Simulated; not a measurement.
# Zr2TiC3: a closer look at a trial structure, part 2 of 3

This session takes a relaxed cell of Zr2TiC3 and sets out to see whether it has a gap, which orbitals make up the states near it and how charge is shared, tighten the relaxation, compute its phonons and get its elastic tensor.

DFT PBE, scalar-relativistic, plane waves, PAW. The steps go on from the part before.

### Step 5. Tight relaxation for the response runs, on the response runs' mesh and smearing

input.yaml reads:

```yaml
crystal:
  lattice:
    - [-1.6308648261, 1.6308648261, 6.8758153548]
    - [1.6308648261, -1.6308648261, 6.8758153548]
    - [1.6308648261, 1.6308648261, -6.8758153548]
  atoms:
    - { symbol: Zr, position: [0.8365371315, 0.8365371315, 0.0] }
    - { symbol: Zr, position: [0.1634628685, 0.1634628685, 0.0] }
    - { symbol: Ti, position: [0.5, 0.5, 0.0] }
    - { symbol: C, position: [0.66123957, 0.66123957, 0.0] }
    - { symbol: C, position: [0.33876043, 0.33876043, 0.0] }
    - { symbol: C, position: [0.0, 0.0, 0.0] }
basis:
  ecutwfc: 420
kpoints:
  mp_grid: { grid: [16, 16, 16] }
hamiltonian:
  xc: pbe
scf:
  occupations: { method: fermi_dirac, width: 0.15 }
output:
  forces: true
  stress: true
  eigenvalues: true
  write_density: true
  write_potential: true
  elf: true
  volumetric_format: npy
relax:
  adjacent_minimum: "off"
  f_tol: 0.001
  max_steps: 60
  cell: { stress_tol: 0.01 }
```

The run is started by

```sh
dft run input.yaml --threads 1 --pin off --max-ram 2560MiB --backend cpu --events-out ev --progress --plain --runs-dir out
```

Log:

```text
Warning: RAYON_NUM_THREADS=1 ignored (pool sized by the plan → 1); use --threads N
basis.fft_grid_basis auto: the FFT boxes are laid along the combinations [[1, -1, 0], [0, 1, 0], [1, 0, 1]] of the cell's own vectors, 4.613, 7.252 and 3.262 Å long. The dense box has 32×50×24 points. Along the cell's own vectors, as sized, it would have 50×50×50, 3.26 times as many. Of the 16 symmetry operations that the crystal satisfies within crystal.symmetry.tolerance (time reversal apart; of a slab, those that keep its plane) the dense box along the cell's own vectors carries 16, and the one as laid loses 14 of those. basis.fft_grid_basis: typed keeps the cell's own vectors: state it where this run's energies or levels are differenced outside the engine with another run's, or held beside a run that keeps those vectors. Those combinations have planes normal to reciprocal vector 3, as the cell's own vectors have. Each planar average written beside output.write_density, output.write_potential has a row for each plane of the box: 24. The volumetric files lie along those combinations, not along the cell's own vectors: a cube or XSF file states them, and fields.json those of NumPy files.
band count auto-derived: 31 (N_el = 48.0; filled up to band 24; 30 by the electrons, moments and atoms)
Engine: dft, x86_64-unknown-linux-gnu
Pseudopotentials: kind: paw
Pseudopotential: Zr, paw, valence charge 12, recommended cutoff 420 eV (normal), Zr.paw
Pseudopotential: Ti, paw, valence charge 12, recommended cutoff 420 eV (normal), Ti.paw
Pseudopotential: C, paw, valence charge 4, recommended cutoff 420 eV (normal), C.paw
Functional definition: PBE
  parameter kappa = 0.804
  parameter beta = 0.06672455060314922
  exchange = pbe_x(kappa = kappa, mu = beta*pi^2/3)
  correlation = pbe_c(beta = beta)
Crystal: 6 atoms, lattice volume = 73.151 Å³
Basis set: ecut = 420 eV, 1475 PW (Γ), FFT grids on a1−a2, a2, a1+a3, exchange–correlation on 64×100×48 points (8 copies of the dense FFT grid, shifted against one another)
Bands: 31, of which v1, the nominal top of the filled ones, is band 24 counted from 1 (23 counted from 0)
Symmetry: 16 space group operations
Space group: I4/mmm (ITA 139), of the structure as read, at distance tolerance 4.2e-5 Å
k-points: 349 of 4096
Non-local potential: Zr, projectors of the file, l = 0: 3, l = 1: 2, l = 2: 2, l = 3: 2
Non-local potential: Ti, projectors of the file, l = 0: 3, l = 1: 2, l = 2: 3, l = 3: 1
Non-local potential: C, projectors of the file, l = 0: 2, l = 1: 2, l = 2: 1
PAW form: soft (Blöchl's): semilocal exchange-correlation on the pseudo side does not see the compensation charge
PAW one-centre angular grid: Zr, 590 points (default); XC on 64 Gauss nodes
PAW one-centre angular grid: Ti, 590 points (default); XC on 64 Gauss nodes
PAW one-centre angular grid: C, 110 points (default); XC on 64 Gauss nodes
Initial density: superposition of atomic densities (neutral atoms: chi_scale 0, normalization atom), corrected by the library's trained network
Initial wavefunctions: pseudopotential atomic-orbital guess
Functional: x = pbe(κ = 0.804, μ = 0.2195149727645171), c = pbe(β = 0.06672455060314922)
SCF iter   1: F=—  HF=-11624.886667 eV  |F-HF|=—  |Δ(HF+E_count)|=         —  Δρ=5.46e-3  dr2=7.94e-2  ethr=1.77e-3  ⟨swp⟩=4.3  Hψ=41402  notcnv=0
preconditioner: auto → Kerker (q_TF=auto, 2.543 Å⁻¹)  [metal: Δε(μ)=0.004 eV  Ē_g=6.918 eV  σ=0.150 eV  W_gap=0.01  n_scr=20 (ndim 8)  ℏωp=21.3 eV  f_vac=0.000  D(μ)=0.99/eV (n_scr^D=2)]
SCF iter   2: F=—  HF=-11624.880864 eV  |F-HF|=—  |Δ(HF+E_count)|=   5.80e-3  Δρ=2.94e-3  dr2=2.91e-2  ethr=1.65e-4  ⟨swp⟩=1.0  Hψ=13611  notcnv=0
SCF iter   3: F=—  HF=-11624.877651 eV  |F-HF|=—  |Δ(HF+E_count)|=   3.21e-3  Δρ=4.65e-4  dr2=1.00e-3  ethr=6.06e-5  ⟨swp⟩=1.4  Hψ=11215  notcnv=0
SCF iter   4: F=—  HF=-11624.877500 eV  |F-HF|=—  |Δ(HF+E_count)|=   1.52e-4  Δρ=1.66e-4  dr2=3.60e-5  ethr=2.08e-6  ⟨swp⟩=1.7  Hψ=11821  notcnv=0
SCF iter   5: F=—  HF=-11624.877487 eV  |F-HF|=—  |Δ(HF+E_count)|=   1.23e-5  Δρ=3.95e-5  dr2=1.59e-6  ethr=7.49e-8  ⟨swp⟩=2.0  Hψ=14036  notcnv=0
SCF iter   6: F=-11624.877487 eV  HF=-11624.877487 eV  |F-HF|=3.10e-8  |Δ(HF+E_count)|=   1.18e-7  Δρ=1.02e-5  dr2=9.77e-8  ethr=2.08e-10  ⟨swp⟩=7.4  Hψ=71969  notcnv=0
SCF 1 converged in 6 iterations: F = -11624.877487 eV  dr2 = 9.77e-8
relax step   1: F+E_penalty+E_count = -11624.87748730 eV  Δ(F+E_penalty+E_count) = +0.000e0 eV  max|allowed force component| = 1.036e-2 eV/Å  Δτ_max = 0.0000 Å  P = +0.072 GPa  Ω = 73.151 Å³  (6 SCF iters, dr2 threshold 1.00e-7 eV, accepted)
Crystal: 6 atoms, lattice volume = 73.179 Å³
Initial density: handed on by an earlier stage of this run
Initial wavefunctions: those handed on with the density
iter 1 solved again at ethr=8.37e-8 eV; its pass at ethr=3.10e-3 eV (dr2=4.02e-5 eV) is discarded
SCF iter   1: F=—  HF=-11624.877481 eV  |F-HF|=—  |Δ(HF+E_count)|=         —  Δρ=1.45e-4  dr2=3.83e-5  ethr=8.37e-8  ⟨swp⟩=1.1  Hψ=44724  notcnv=0
preconditioner: auto → Kerker (q_TF=auto, 2.543 Å⁻¹)  [metal: Δε(μ)=0.008 eV  Ē_g=6.956 eV  σ=0.150 eV  W_gap=0.01  n_scr=20 (ndim 8)  ℏωp=21.3 eV  f_vac=0.000  D(μ)=0.98/eV (n_scr^D=2)]
SCF iter   2: F=—  HF=-11624.877475 eV  |F-HF|=—  |Δ(HF+E_count)|=   6.03e-6  Δρ=7.61e-5  dr2=1.39e-5  ethr=7.98e-8  ⟨swp⟩=1.0  Hψ=10823  notcnv=0
SCF iter   3: F=—  HF=-11624.877470 eV  |F-HF|=—  |Δ(HF+E_count)|=   5.74e-6  Δρ=1.35e-5  dr2=6.67e-7  ethr=2.91e-8  ⟨swp⟩=2.0  Hψ=13808  notcnv=0
SCF iter   4: F=—  HF=-11624.877470 eV  |F-HF|=—  |Δ(HF+E_count)|=   1.32e-7  Δρ=3.40e-6  dr2=1.61e-8  ethr=1.39e-9  ⟨swp⟩=2.0  Hψ=13809  notcnv=0
iter 5 did not close the SCF: its close was put off for the readings that it lacked (scf_convergence_deferred on its scf_iter line)
SCF iter   5: F=-11624.877470 eV  HF=-11624.877470 eV  |F-HF|=8.75e-10  |Δ(HF+E_count)|=   2.47e-9  Δρ=1.01e-6  dr2=1.40e-9  ethr=3.35e-11  ⟨swp⟩=2.0  Hψ=14717  notcnv=0
SCF iter   6: F=-11624.877470 eV  HF=-11624.877470 eV  |F-HF|=1.82e-12  |Δ(HF+E_count)|=  1.11e-10  Δρ=2.50e-7  dr2=4.90e-11  ethr=2.92e-12  ⟨swp⟩=4.6  Hψ=53297  notcnv=0
SCF 2 converged in 6 iterations: F = -11624.877470 eV  dr2 = 4.90e-11
relax step   2: F+E_penalty+E_count = -11624.87746953 eV  Δ(F+E_penalty+E_count) = +1.777e-5 eV  max|allowed force component| = 4.606e-3 eV/Å  Δτ_max = 0.0007 Å  P = -0.021 GPa  Ω = 73.179 Å³  energy of the carried Pulay correction = -3.659e-5 eV  (6 SCF iters, dr2 threshold 1.54e-8 eV, accepted)
Crystal: 6 atoms, lattice volume = 73.173 Å³
iter 1 solved again at ethr=3.86e-9 eV; its pass at ethr=3.10e-3 eV (dr2=1.85e-6 eV) is discarded
SCF iter   1: F=—  HF=-11624.877484 eV  |F-HF|=—  |Δ(HF+E_count)|=         —  Δρ=4.24e-5  dr2=1.92e-6  ethr=3.86e-9  ⟨swp⟩=1.9  Hψ=46124  notcnv=0
preconditioner: auto → Kerker (q_TF=auto, 2.543 Å⁻¹)  [metal: Δε(μ)=0.007 eV  Ē_g=6.957 eV  σ=0.150 eV  W_gap=0.01  n_scr=20 (ndim 8)  ℏωp=21.3 eV  f_vac=0.000  D(μ)=0.98/eV (n_scr^D=2)]
SCF iter   2: F=—  HF=-11624.877481 eV  |F-HF|=—  |Δ(HF+E_count)|=   3.93e-6  Δρ=2.31e-5  dr2=6.67e-7  ethr=3.86e-9  ⟨swp⟩=2.1  Hψ=14352  notcnv=0
SCF iter   3: F=—  HF=-11624.877480 eV  |F-HF|=—  |Δ(HF+E_count)|=   1.45e-7  Δρ=3.32e-6  dr2=1.22e-8  ethr=1.39e-9  ⟨swp⟩=2.0  Hψ=14579  notcnv=0
iter 4 did not close the SCF: its close was put off for the readings that it lacked (scf_convergence_deferred on its scf_iter line)
SCF iter   4: F=-11624.877480 eV  HF=-11624.877480 eV  |F-HF|=5.38e-10  |Δ(HF+E_count)|=   2.03e-9  Δρ=8.22e-7  dr2=8.27e-10  ethr=2.55e-11  ⟨swp⟩=2.0  Hψ=14398  notcnv=0
iter 5 did not close the SCF: its close was put off for the readings that it lacked (scf_convergence_deferred on its scf_iter line)
SCF iter   5: F=-11624.877480 eV  HF=-11624.877480 eV  |F-HF|=3.27e-11  |Δ(HF+E_count)|=  1.11e-10  Δρ=2.11e-7  dr2=6.16e-11  ethr=1.72e-12  ⟨swp⟩=2.1  Hψ=14626  notcnv=0
SCF iter   6: F=-11624.877480 eV  HF=-11624.877480 eV  |F-HF|=5.46e-12  |Δ(HF+E_count)|=  3.64e-12  Δρ=5.91e-8  dr2=5.27e-12  ethr=1.00e-12  ⟨swp⟩=4.1  Hψ=44357  notcnv=0
SCF 3 converged in 6 iterations: F = -11624.877480 eV  dr2 = 5.27e-12
relax step   3: F+E_penalty+E_count = -11624.87748037 eV  Δ(F+E_penalty+E_count) = -1.084e-5 eV  max|allowed force component| = 1.667e-3 eV/Å  Δτ_max = 0.0004 Å  P = -0.001 GPa  Ω = 73.173 Å³  energy of the carried Pulay correction = -2.818e-5 eV  (6 SCF iters, dr2 threshold 2.56e-9 eV, accepted)
Crystal: 6 atoms, lattice volume = 73.171 Å³
iter 1 solved again at ethr=1.54e-9 eV; its pass at ethr=3.10e-3 eV (dr2=7.39e-7 eV) is discarded
SCF iter   1: F=—  HF=-11624.877486 eV  |F-HF|=—  |Δ(HF+E_count)|=         —  Δρ=1.73e-5  dr2=6.76e-7  ethr=1.54e-9  ⟨swp⟩=2.2  Hψ=51662  notcnv=0
SCF iter   2: F=—  HF=-11624.877483 eV  |F-HF|=—  |Δ(HF+E_count)|=   3.65e-6  Δρ=8.71e-6  dr2=2.51e-7  ethr=1.41e-9  ⟨swp⟩=2.5  Hψ=15989  notcnv=0
SCF iter   3: F=—  HF=-11624.877483 eV  |F-HF|=—  |Δ(HF+E_count)|=   3.32e-8  Δρ=1.87e-6  dr2=8.78e-9  ethr=5.24e-10  ⟨swp⟩=2.0  Hψ=11982  notcnv=0
SCF iter   4: F=—  HF=-11624.877483 eV  |F-HF|=—  |Δ(HF+E_count)|=   1.86e-9  Δρ=5.94e-7  dr2=1.27e-9  ethr=1.83e-11  ⟨swp⟩=2.1  Hψ=14063  notcnv=0
iter 5 did not close the SCF: its close was put off for the readings that it lacked (scf_convergence_deferred on its scf_iter line)
SCF iter   5: F=-11624.877483 eV  HF=-11624.877483 eV  |F-HF|=2.00e-11  |Δ(HF+E_count)|=  1.95e-10  Δρ=2.07e-7  dr2=4.32e-11  ethr=2.65e-12  ⟨swp⟩=2.2  Hψ=14260  notcnv=0
SCF iter   6: F=-11624.877483 eV  HF=-11624.877483 eV  |F-HF|=5.46e-12  |Δ(HF+E_count)|=  7.28e-12  Δρ=5.35e-8  dr2=1.94e-12  ethr=1.00e-12  ⟨swp⟩=4.1  Hψ=44296  notcnv=0
SCF 4 converged in 6 iterations: F = -11624.877483 eV  dr2 = 1.94e-12
relax step   4: F+E_penalty+E_count = -11624.87748250 eV  Δ(F+E_penalty+E_count) = -2.135e-6 eV  max|allowed force component| = 2.910e-4 eV/Å  Δτ_max = 0.0001 Å  P = +0.002 GPa  Ω = 73.171 Å³  energy of the carried Pulay correction = -2.631e-5 eV  (6 SCF iters, accepted)
Initial wavefunctions: pseudopotential atomic-orbital guess (no wavefunctions were taken with the density)
iter 1 solved again at ethr=3.88e-8 eV; its pass at ethr=3.10e-3 eV (dr2=1.86e-5 eV) is discarded
SCF iter   1: F=—  HF=-11624.877508 eV  |F-HF|=—  |Δ(HF+E_count)|=         —  Δρ=2.09e-6  dr2=1.34e-9  ethr=3.88e-8  ⟨swp⟩=3.5  Hψ=70631  notcnv=0
eigensolver tolerance schedule: the retry pair's looser diagonalisation over-reported the residual by 13890.01 of it (diagonalisation noise at 0.21 of the residual, at the tolerance the schedule requests for it); recorded, not acted on — ethr = c·dr2/N_el stays at c = 1.0e-1
SCF iter   2: F=—  HF=-11624.877504 eV  |F-HF|=—  |Δ(HF+E_count)|=   4.11e-6  Δρ=1.04e-6  dr2=3.52e-10  ethr=2.80e-12  ⟨swp⟩=3.2  Hψ=27611  notcnv=0
SCF iter   3: F=—  HF=-11624.877504 eV  |F-HF|=—  |Δ(HF+E_count)|=  1.22e-10  Δρ=7.26e-7  dr2=1.66e-10  ethr=1.00e-12  ⟨swp⟩=1.0  Hψ=10819  notcnv=0
SCF iter   4: F=—  HF=-11624.877504 eV  |F-HF|=—  |Δ(HF+E_count)|=  1.18e-10  Δρ=1.00e-7  dr2=4.71e-12  ethr=1.00e-12  ⟨swp⟩=1.0  Hψ=10825  notcnv=0
iter 5 did not close the SCF: its close was put off for the readings that it lacked (scf_convergence_deferred on its scf_iter line)
SCF iter   5: F=-11624.877504 eV  HF=-11624.877504 eV  |F-HF|=1.82e-12  |Δ(HF+E_count)|=  5.46e-12  Δρ=4.02e-8  dr2=9.72e-13  ethr=1.00e-12  ⟨swp⟩=1.0  Hψ=10819  notcnv=0
iter 6 did not close the SCF: its close was put off for the readings that it lacked (scf_convergence_deferred on its scf_iter line)
SCF iter   6: F=-11624.877504 eV  HF=-11624.877504 eV  |F-HF|=3.64e-12  |Δ(HF+E_count)|=    0.00e0  Δρ=2.77e-8  dr2=3.61e-13  ethr=1.00e-12  ⟨swp⟩=1.0  Hψ=10819  notcnv=0
iter 7 did not close the SCF: its close was put off for the readings that it lacked (scf_convergence_deferred on its scf_iter line)
SCF iter   7: F=-11624.877504 eV  HF=-11624.877504 eV  |F-HF|=0.00e0  |Δ(HF+E_count)|=    0.00e0  Δρ=1.73e-8  dr2=1.17e-13  ethr=1.00e-12  ⟨swp⟩=1.0  Hψ=10819  notcnv=0
iter 8 did not close the SCF: its close was put off for the readings that it lacked (scf_convergence_deferred on its scf_iter line)
SCF iter   8: F=-11624.877504 eV  HF=-11624.877504 eV  |F-HF|=0.00e0  |Δ(HF+E_count)|=    0.00e0  Δρ=4.45e-9  dr2=7.55e-15  ethr=1.00e-12  ⟨swp⟩=1.0  Hψ=10819  notcnv=0
SCF iter   9: F=-11624.877504 eV  HF=-11624.877504 eV  |F-HF|=3.64e-12  |Δ(HF+E_count)|=    0.00e0  Δρ=1.62e-9  dr2=1.06e-15  ethr=1.00e-12  ⟨swp⟩=2.0  Hψ=25932  notcnv=0
SCF 5 converged in 9 iterations: F = -11624.877504 eV  dr2 = 1.06e-15
relax step   5: F+E_penalty+E_count = -11624.87750377 eV  Δ(F+E_penalty+E_count) = -2.127e-5 eV  max|allowed force component| = 2.938e-4 eV/Å  Δτ_max = 0.0000 Å  P = +0.003 GPa  Ω = 73.171 Å³  stress off target by 8.43e-3 GPa  SCF on the basis re-selected at this cell (its energy is not comparable with the rows above)  (9 SCF iters)
basis re-selected at this cell: Δ(F+E_penalty+E_count) = -2.127e-5 eV, ΔP = +0.000 GPa vs the last step (what re-selecting the basis moved, of the pressure what is left beyond the Pulay correction that the steps carried, after the strain that the cell walked since its last selection, with what the two solves' SCF thresholds leave and, on support functions, any second-order correction that the steps lacked; it is no measure of the basis error at this ecutwfc). This SCF's stress stands 8.43e-3 GPa from its target on what of the cell is left free (relax.cell.stress_tol is 1.00e-2 GPa) and its largest allowed force component is 2.94e-4 eV/Å (relax.f_tol is 1.00e-3 eV/Å): within both
SCF converged after 9 iterations
Free energy (F): -11624.877504 eV
Harris-Foulkes:  -11624.877504 eV  (|F-HF|=3.64e-12)
Internal energy: -11624.801834 eV  (E = F + TS)
E sigma→0 (E₀):  -11624.839669 eV
Entropy (-TS):   -0.075670 eV (-12.612 meV/atom)
Fermi energy:    14.584972 eV
--- Per-component energies (eV) ---
  E_band       = -218.690922
  E_kinetic    = 1206.019827
  E_local      = -2020.288289  (includes V_loc(G=0)·N_el)
  E_nonlocal   = 241.099865
  E_hartree    = 694.497175
  E_xc         = -569.804970
  E_vxc        = -688.988276  (∫ρ·V_xc dr)
  E_paw        = -7248.938777  (= ΣΔE_a)
  E_vpaw       = -345.528587  (= ΣTr[D̂ρ^β])
  E_aug_tail   = 0.000187  (compensation charges beyond the density's cutoff)
  E_ewald      = -3927.386852
  E_smearing   = -0.075670  (= −TS)
  E_closure    = 0.000000  (closes the sum)
  Σ components = -11624.877504   (vs F -11624.877504, Δ=0.00e0)
--- Forces (eV/Å), atoms counted from 1 ---
  atom   1  Zr     0.00000000     0.00000000     0.00029377
  atom   2  Zr     0.00000000     0.00000000    -0.00029377
  atom   3  Ti     0.00000000     0.00000000    -0.00000000
  atom   4  C      0.00000000    -0.00000000     0.00000737
  atom   5  C      0.00000000     0.00000000    -0.00000737
  atom   6  C      0.00000000     0.00000000     0.00000000
  max |Σ_I F_I| component: 8.67e-19 eV/Å
--- Stress (GPa, compression-positive) ---
       -0.000105      -0.000000       0.000000
       -0.000000      -0.000105       0.000000
       -0.000000      -0.000000       0.008429
  P = ⅓ Tr σ = 0.0027 GPa (0.027 kbar)
--- Band table (eV; the first three rows and the last of 349) ---
  k-point 0: bands = ["-42.3076", "-33.3201", "-33.2493", "-18.5150", "-18.5081", "-18.5081", "-11.7012", "-11.2836", "-11.2701", "-11.2701", "-11.1294", "-11.1294", "3.0259", "4.3840", "4.8216", "11.1327", "11.2686", "13.3301", "13.5023", "14.0987", "14.0987", "14.3340", "14.3340", "15.5199", "15.5546", "15.5546", "15.6834", "15.6909", "15.6909", "16.2187", "16.7387"]
  k-point 1: bands = ["-42.3068", "-33.3155", "-33.2473", "-18.5141", "-18.5129", "-18.5123", "-11.6936", "-11.3373", "-11.2893", "-11.2333", "-11.1540", "-11.1450", "3.1422", "4.4943", "4.9026", "11.1022", "11.1846", "13.0431", "13.0448", "13.7127", "13.8583", "14.5644", "14.6680", "14.7518", "15.0001", "15.0063", "15.4854", "16.2916", "16.3590", "16.5427", "17.2515"]
  k-point 2: bands = ["-42.3045", "-33.3023", "-33.2416", "-18.5262", "-18.5244", "-18.5114", "-11.6741", "-11.4053", "-11.3437", "-11.2197", "-11.2118", "-11.1893", "3.4614", "4.7884", "5.1210", "10.9449", "11.0040", "12.5126", "12.6719", "12.9039", "12.9819", "13.1974", "14.5647", "14.5669", "14.9137", "15.5049", "15.8893", "16.7018", "16.9132", "17.2169", "18.0684"]
  k-point 348: bands = ["-42.3076", "-33.3203", "-33.2491", "-18.5150", "-18.5081", "-18.5081", "-11.6744", "-11.3138", "-11.2698", "-11.2698", "-11.1296", "-11.1296", "3.7470", "3.7551", "4.5076", "12.1574", "12.3462", "12.3722", "12.8964", "14.2195", "14.2195", "14.2318", "14.2318", "14.6491", "14.7243", "14.7362", "14.7362", "16.2393", "17.1795", "17.1795", "18.0107"]
--- Relaxed structure (4 steps of the walk, 4 accepted, 1 SCFs on fresh bases) ---
  F+E_penalty+E_count = -11624.87750377 eV   max|allowed force component| = 2.938e-4 eV/Å   (the final SCF, on the basis selected at the relaxed cell)
  cell:  # Å, volume = 73.1711 Å³
    - [-1.6310233668400285, 1.6310233668400285, 6.876371708875096]
    - [1.6310233668400285, -1.6310233668400285, 6.876371708875096]
    - [1.6310233668400285, 1.6310233668400285, -6.876371708875096]
  atoms:
    - { symbol: Zr, position: [0.8364915516732763, 0.8364915516732763, 2.1683686890439557e-37] }
    - { symbol: Zr, position: [0.1635084483267236, 0.1635084483267236, 7.782510002214586e-36] }
    - { symbol: Ti, position: [0.5, 0.5, -1.5310016217774238e-35] }
    - { symbol: C, position: [0.661316340659475, 0.661316340659475, -2.110119071957937e-36] }
    - { symbol: C, position: [0.3386836593405249, 0.3386836593405249, -2.7636604924788985e-36] }
    - { symbol: C, position: [1.3140286115651043e-21, 1.3140286115650964e-21, -1.0565429917946384e-35] }
```

Run time: 2.1 min. Hardware: 1 thread of Intel Xeon 6975P-C (Granite Rapids), shared host; peak memory 0.9 GiB.

The steps of the relaxation:

```
step  energy from step 1 (eV/cell)  largest force component (eV/Å)  pressure (GPa)  volume (Å³)
   1                        0.0000                          0.0104            0.07        73.15
   2                        0.0000                          0.0046           -0.02        73.18
   3                        0.0000                          0.0017            0.00        73.17
   4                        0.0000                          0.0003            0.00        73.17
   5                        0.0000                          0.0003            0.00        73.17
```

Step 1 is the start. Step 5 repeats the geometry before it on a plane-wave basis chosen anew for that cell, so its energy need not be comparable with the rows above.

Lengths and angles in the start's conventional setting:

|  | before | after | change |
| --- | --- | --- | --- |
| a (Å) | 3.262 | 3.262 | 0.0 % |
| b (Å) | 3.262 | 3.262 | 0.0 % |
| c (Å) | 13.752 | 13.753 | 0.0 % |
| volume (Å³/atom) | 12.19 | 12.20 | 0.0 % |
| shortest distance (Å) | 2.217 | 2.219 | +0.1 % |
| space group (0.01 Å) | I4/mmm | I4/mmm | same |

Forces and stress were held to the start's 16 operations: a distortion of lower symmetry was not tested.

The maps below are laid out on this run's own conventional cell (a, b, c = 3.262, 3.262, 13.753 Å).

Density in a lattice plane of the grid's cell (edges 3.26 and 13.75 Å, at 0.000 of the third edge), which holds Zr and Ti and C.

Ten even steps from '0' (0.12 e/Å³) to '9' (10.10 e/Å³):
```
000000
100000
330003
310001
000000
100000
110001
000000
200000
940004
200000
000000
110001
100000
000000
310001
330003
100000
000000
110001
```
Columns run along the first of these edges and rows up along the second, over one cell in 6 and 20 even steps from the bottom left corner. Atoms in the plane (fractional): Zr at (0.00, 0.84), Zr at (0.00, 0.16), Ti at (0.00, 0.50), C at (0.00, 0.66), C at (0.00, 0.34), C at (0.00, 0.00).

ELF in the same plane.

Ten even steps from ' ' (0.00) to '@' (0.79):
```
@@@@++::++@@
**--..::..--
::@@::::::@@
@@@@..::..@@
::::::::::::
%%@@##::**@@
..@@##::##@@
%%%%==::==%%
##--..::..--
  ##..::..##
##--..::..--
%%%%==::==%%
..@@##::##@@
%%@@**::##@@
::::::::::::
@@@@..::..@@
::@@::::::@@
**--..::..--
@@@@++::++@@
  %%##::##%%
```
Columns run along the first of these edges and rows up along the second, over one cell in 6 and 20 even steps from the bottom left corner. Atoms in the plane (fractional): Zr at (0.00, 0.84), Zr at (0.00, 0.16), Ti at (0.00, 0.50), C at (0.00, 0.66), C at (0.00, 0.34), C at (0.00, 0.00).

Both are smooth fields of the valence electrons: close to the nuclei they are not physical.

Maxima of ELF outside the ion cores: 0.81 in the shell around C, 0.7 Å from C; 0.80 beside C, off the lines to its neighbours, 0.8 Å from C.

(Part 2 of 3 ends here.)
